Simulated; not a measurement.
# GdOF: the cost of one run

Computed with an electronic-structure code (DFT PBE, scalar-relativistic, plane waves, PAW, unless a step's input says otherwise).

## Step 1: Starting point

The structure is tetragonal, space group P4/nmm (No. 129). The conventional cell has a = 3.581 Å, b = 3.581 Å, c = 6.265 Å, α = 90.00°, β = 90.00°, γ = 90.00°. Around Gd (site symmetry 4mm) lie 4 F at 2.30 Å and 5 O at 2.62 to 2.64 Å. O (site symmetry 4mm) is surrounded by 5 Gd at 2.62 to 2.64 Å. F (site symmetry -4m2) has 4 Gd at 2.30 Å as nearest neighbours.

As a file:

```
CELL_PARAMETERS angstrom
3.58119 0.00000 0.00000
0.00000 3.58119 0.00000
0.00000 0.00000 6.26529
ATOMIC_POSITIONS crystal
Gd 0.50000 0.00000 0.23100
Gd 0.00000 0.50000 0.76900
O 0.50000 0.00000 0.64850
O 0.00000 0.50000 0.35150
F 0.00000 0.00000 0.00000
F 0.50000 0.50000 0.00000
```

Recipe of the guess: species swapped into a database cell of PrSF (P4/nmm, No. 129), with Gd on the Pr sites and O on the S sites. Lengths come from tabulated atomic sizes and are only a guess.

## Step 2: A first look at the guess

Input file input.yaml:

```yaml
crystal:
  lattice:
    - [3.58118504, 0.0, 0.0]
    - [0.0, 3.58118504, 0.0]
    - [0.0, 0.0, 6.26528634]
  atoms:
    - { symbol: Gd, position: [0.5, 0.0, 0.23100001], spin: 7.0 }
    - { symbol: Gd, position: [0.0, 0.5, 0.76899999], spin: 7.0 }
    - { symbol: O, position: [0.5, 0.0, 0.64850003] }
    - { symbol: O, position: [0.0, 0.5, 0.35149997] }
    - { symbol: F, position: [0.0, 0.0, 0.0] }
    - { symbol: F, position: [0.5, 0.5, 0.0] }
basis:
  ecutwfc: 420
kpoints:
  mp_grid: { grid: [6, 6, 4] }
hamiltonian:
  xc: pbe
scf:
  occupations: { method: gaussian, width: 0.1 }
  lower_state_search: "off"
output:
  forces: true
  stress: true
  eigenvalues: true
  populations: true
magnetization:
  spin_polarized: true
```

Run with:

```bash
$ dft run input.yaml --threads 1 --pin off --max-ram 2560MiB --backend cpu --events-out ev --progress --plain --runs-dir out
```

**Question.** How long does this run take on 1 thread of Arm Neoverse V2, shared host, and how much memory does it need?

About 24 s, with a peak of 0.44 GiB.
